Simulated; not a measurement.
# AuTe2 (P-3m1): energy and pressure against volume

How does AuTe2 (P-3m1) respond to strong compression and slight expansion?

Program: an electronic-structure code. Level of theory: DFT PBE, scalar-relativistic, plane waves, PAW. These are calculated values, not measurements.

### 1 The system as given

It takes space group P-3m1 (No. 164, trigonal). Conventional cell: a = 4.224 Å, b = 4.224 Å, c = 5.176 Å, α = 90.00°, β = 90.00°, γ = 120.00°. Te (site symmetry 3m) has 3 Au at 2.86 Å and 3 Te at 3.28 Å as nearest neighbours. Au (site symmetry -3m) has 6 Te at 2.86 Å as nearest neighbours.

As a file:

```xyz
3
Lattice="4.2238 0.0000 0.0000 -2.1119 3.6579 0.0000 0.0000 0.0000 5.1763" Properties=species:S:1:pos:R:3 pbc="T T T"
Te    2.1119    1.2193    1.4946
Te    0.0000    2.4386    3.6816
Au    0.0000    0.0000    0.0000
```

This cell comes from an earlier session at PBE: 26.658 Å³/atom at 0.00 GPa, on a 12×12×8 mesh.

### 2 Volume × 0.96

Input file input.yaml:

```yaml
crystal:
  lattice:
    - [4.1667024878, 0.0, 0.0]
    - [-2.0833512439, 3.6084702045, 0.0]
    - [0.0, 0.0, 5.1063205686]
  atoms:
    - { symbol: Te, position: [0.6666666667, 0.3333333333, 0.2887477003] }
    - { symbol: Te, position: [0.3333333333, 0.6666666667, 0.7112522997] }
    - { symbol: Au, position: [0.0, 0.0, 0.0] }
basis:
  ecutwfc: 420
  ecutrho_ratio: 4
kpoints:
  mp_grid: { grid: [12, 12, 8] }
hamiltonian:
  xc: pbe
scf:
  occupations: { method: gaussian, width: 0.05 }
output:
  forces: true
  stress: true
  eigenvalues: true
relax:
  f_tol: 0.01
  max_steps: 40
  cell: { stress_tol: 0.1, fix: [volume] }
```

Launch:

```
$ dft run input.yaml --threads 1 --pin off --max-ram 2560MiB --backend cpu --events-out ev --progress --plain --runs-dir out
```

After this run come: Volume × 1.04; Volume × 0.92; Volume × 0.88; Volume × 0.84; Volume × 0.8.

What does the calculation give? Wanted: range of pressure; V0; B0; B0′.

**Answer**, as computed:

| quantity | value |
| --- | --- |
| range of pressure | -2.3 to 26.8 GPa |
| V0 (fit) | 26.65 Å³/atom |
| B0 (fit) | 68 GPa |
| B0′ (fit) | 5.13 |

**Reading.** A third-order Birch-Murnaghan fit follows the points with an rms miss of 0.09 meV/atom. Shape and atoms relax at each volume. Other structures may be lower in enthalpy at these pressures. Spin–orbit coupling is left out, though the cell holds Au; in elements this heavy it can shift levels and gaps by tenths of an eV. Spin polarisation wasn't allowed in this run. No dispersion term is included, so distances between weakly bound layers or units are the least certain numbers.

Wall-clock times with 3 atoms in the input, where recorded: PBE cell relaxation, 37 s; PBE fixed-volume relaxation (6 runs), 64 to 85 s each. They ran on one thread of Arm Neoverse V2. The times give a sense of scale, and aren't a controlled comparison. The hosts were shared with other jobs. The program was a development build.
